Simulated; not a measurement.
# CH₃F₃Sn: geometry optimisation

Aim: relax CH₃F₃Sn at this level.

Program: an electronic-structure code. Level of theory: RKS PBE-D4/def2-SVP. These are calculated values, not measurements.

## 1. The system as given

SMILES `[CH3][Sn]([F])([F])[F]`, 8 atoms, charge 0, spin multiplicity 1.

Atoms are counted from 1 here; the program's logs count them from 0.

Bond lengths: C1–Sn2 2.141 Å, C1–H6 1.105 Å, C1–H7 1.106 Å, C1–H8 1.105 Å, Sn2–F3 1.945 Å, Sn2–F4 1.945 Å, Sn2–F5 1.945 Å. Angles: Sn2–C1–H6 108.2°, Sn2–C1–H7 107.8°, Sn2–C1–H8 108.2°, H6–C1–H7 110.9°, H6–C1–H8 110.9°, H7–C1–H8 110.8°, C1–Sn2–F3 114.0°, C1–Sn2–F4 114.4°, C1–Sn2–F5 113.8°, F3–Sn2–F4 104.5°, F3–Sn2–F5 104.6°, F4–Sn2–F5 104.5°.

Geometry (Å):

```
C    -1.0564   -0.0757    0.6174
Sn    0.7871    0.0409   -0.4641
F     2.1291   -1.2401    0.1198
F     0.6175   -0.2710   -2.3766
F     1.6676    1.7702   -0.3282
H    -1.4800   -1.0859    0.4688
H    -0.8346    0.1053    1.6853
H    -1.7381    0.6993    0.2219
```

## 2. Relaxation

input.yaml

```yaml
crystal:
  periodic: [false, false, false]
  atoms:
    - { symbol: C, position_ang: [-1.056434, -0.075723, 0.617401] }
    - { symbol: Sn, position_ang: [0.787126, 0.040898, -0.464122] }
    - { symbol: F, position_ang: [2.129089, -1.240071, 0.119794] }
    - { symbol: F, position_ang: [0.617453, -0.27103, -2.376646] }
    - { symbol: F, position_ang: [1.667644, 1.770247, -0.328207] }
    - { symbol: H, position_ang: [-1.479968, -1.085889, 0.46876] }
    - { symbol: H, position_ang: [-0.834572, 0.105255, 1.685298] }
    - { symbol: H, position_ang: [-1.738138, 0.699313, 0.221922] }
basis:
  gaussian: { orbitals: def2-SVP }
hamiltonian:
  xc: pbe
  dispersion: d4
output:
  forces: true
relax:
  f_tol: 0.003
  max_steps: 120
```

Launch:

```bash
$ dft run input.yaml --threads 1 --pin off --max-ram 2560MiB --backend cpu --events-out ev --progress --plain --runs-dir out
```

Standard output:

```text
Warning: RAYON_NUM_THREADS=1 ignored (pool sized by the plan → 1); use --threads N
The last accepted step is kept in <dir> (removed where the run ends without a failure and the disk answers)
Engine: dft, aarch64-unknown-linux-gnu
Functional definition: PBE
  parameter kappa = 0.804
  parameter beta = 0.06672455060314922
  exchange = pbe_x(kappa = kappa, mu = beta*pi^2/3)
  correlation = pbe_c(beta = beta)
1067 factors; their error is unknown
mean field evaluation 1: about -15041.9335 eV, gradient 7.6e1 eV
mean field evaluation 2: about -15009.8550 eV, gradient 1.5e2 eV
mean field evaluation 4: about -15053.3493 eV, gradient 1.1e1 eV
mean field evaluation 8: about -15053.6430 eV, gradient 4.9e-2 eV
mean field evaluation 16: about -15053.6019 eV, gradient 6.2e-5 eV
mean field -15053.60190330 eV, -553.2096662484 hartree, gradient 6.2e-5 eV, S^2 0.000000; 0 other end points of the search recorded, 0 dependent functions left out
the calculation of the forces begins
reference -15053.60194526 eV, -553.2096677905 hartree; 29, 29 occupied and 68, 68 virtual orbitals, 1067 factors
relax step   1: F+E_penalty+E_count = -15053.74462721 eV  Δ(F+E_penalty+E_count) = +0.000e0 eV  max|allowed force component| = 1.991e-2 eV/Å  Δτ_max = 0.0000 Å  (24 SCF iters, accepted)
these checks for a lower state are left out or cut short: starts, cluster_reference, orbital_swaps, neighbouring_geometries, increment
1067 factors; their error is unknown
mean field -15053.60191587 eV, -553.2096667104 hartree, gradient 1.2e-5 eV, S^2 0.000000; 0 other end points of the search recorded, 0 dependent functions left out
the calculation of the forces begins
reference -15053.60195782 eV, -553.2096682519 hartree; 29, 29 occupied and 68, 68 virtual orbitals, 1067 factors
relax step   2: F+E_penalty+E_count = -15053.74471311 eV  Δ(F+E_penalty+E_count) = -8.590e-5 eV  max|allowed force component| = 1.064e-2 eV/Å  Δτ_max = 0.0059 Å  (23 SCF iters, accepted)
these checks for a lower state are left out or cut short: starts, cluster_reference, orbital_swaps, neighbouring_geometries, increment
1067 factors; their error is unknown
mean field -15053.60194630 eV, -553.2096678285 hartree, gradient 1.1e-5 eV, S^2 0.000000; 0 other end points of the search recorded, 0 dependent functions left out
the calculation of the forces begins
reference -15053.60198824 eV, -553.2096693700 hartree; 29, 29 occupied and 68, 68 virtual orbitals, 1067 factors
relax step   3: F+E_penalty+E_count = -15053.74474028 eV  Δ(F+E_penalty+E_count) = -2.717e-5 eV  max|allowed force component| = 3.269e-3 eV/Å  Δτ_max = 0.0025 Å  (22 SCF iters, accepted)
these checks for a lower state are left out or cut short: starts, cluster_reference, orbital_swaps, neighbouring_geometries, increment
1067 factors; their error is unknown
mean field evaluation 32: about -15053.6020 eV, gradient 3.8e-4 eV
mean field -15053.60196477 eV, -553.2096685076 hartree, gradient 1.2e-5 eV, S^2 0.000000; 0 other end points of the search recorded, 0 dependent functions left out
the calculation of the forces begins
reference -15053.60200672 eV, -553.2096700492 hartree; 29, 29 occupied and 68, 68 virtual orbitals, 1067 factors
relax step   4: F+E_penalty+E_count = -15053.74474743 eV  Δ(F+E_penalty+E_count) = -7.150e-6 eV  max|allowed force component| = 6.135e-4 eV/Å  Δτ_max = 0.0025 Å  (22 SCF iters, accepted)
1067 factors; their error is unknown
mean field -15053.60196477 eV, -553.2096685076 hartree, gradient 1.2e-5 eV, S^2 0.000000; 1 other end points of the search recorded, 0 dependent functions left out
the calculation of the forces begins
reference -15053.60200672 eV, -553.2096700492 hartree; 29, 29 occupied and 68, 68 virtual orbitals, 1067 factors
Total energy: -15053.74478938 eV, -553.2149172150 hartree
Atom 0 at    -1.056107    -0.075834     0.617729 Å, force     0.000099    -0.000054    -0.000051 eV/Å
Atom 1 at     0.787891     0.042991    -0.461552 Å, force    -0.000563     0.000016     0.000614 eV/Å
Atom 2 at     2.129293    -1.238054     0.122103 Å, force     0.000183     0.000091     0.000019 eV/Å
Atom 3 at     0.609152    -0.272068    -2.372009 Å, force    -0.000020    -0.000075    -0.000177 eV/Å
Atom 4 at     1.671277     1.770328    -0.331182 Å, force     0.000224     0.000051    -0.000262 eV/Å
Atom 5 at    -1.477080    -1.085824     0.463093 Å, force     0.000031     0.000168    -0.000188 eV/Å
Atom 6 at    -0.837376     0.101377     1.686359 Å, force    -0.000118    -0.000204    -0.000071 eV/Å
Atom 7 at    -1.734850     0.700084     0.219661 Å, force     0.000164     0.000007     0.000116 eV/Å
Dipole moment:    -0.814470    -0.052243     0.476299 e Å
```

It took 14 s on 1 thread of Arm Neoverse V2, shared host; peak memory 0.13 GiB.

Step by step:

```csv
step,energy from step 1 (eV),largest force component (eV/Å)
1,0.0000,0.0199
2,-0.0001,0.0106
3,-0.0001,0.0033
4,-0.0001,0.0006
```

Bonds that changed most:

```csv
bond,before (Å),after (Å),change (Å)
Sn2–F5,1.945,1.944,-0.001
Sn2–F4,1.945,1.944,-0.001
C1–Sn2,2.141,2.140,-0.001
C1–H7,1.106,1.105,-0.001
Sn2–F3,1.945,1.945,-0.000
C1–H6,1.105,1.105,-0.000
C1–H8,1.105,1.105,-0.000
```

## 3. Summary of results

| quantity | value |
| --- | --- |
| energy gained | 0.0001 eV |
| root mean square move | 0.005 Å |
| dipole moment | 4.54 D |

Bond lengths: C1–Sn2 2.140 Å, C1–H6 1.105 Å, C1–H7 1.105 Å, C1–H8 1.105 Å, Sn2–F3 1.945 Å, Sn2–F4 1.944 Å, Sn2–F5 1.944 Å. Angles: Sn2–C1–H6 108.0°, Sn2–C1–H7 108.0°, Sn2–C1–H8 108.0°, H6–C1–H7 110.9°, H6–C1–H8 110.9°, H7–C1–H8 110.9°, C1–Sn2–F3 114.0°, C1–Sn2–F4 114.0°, C1–Sn2–F5 114.0°, F3–Sn2–F4 104.6°, F3–Sn2–F5 104.6°, F4–Sn2–F5 104.6°. No frequencies were computed here.
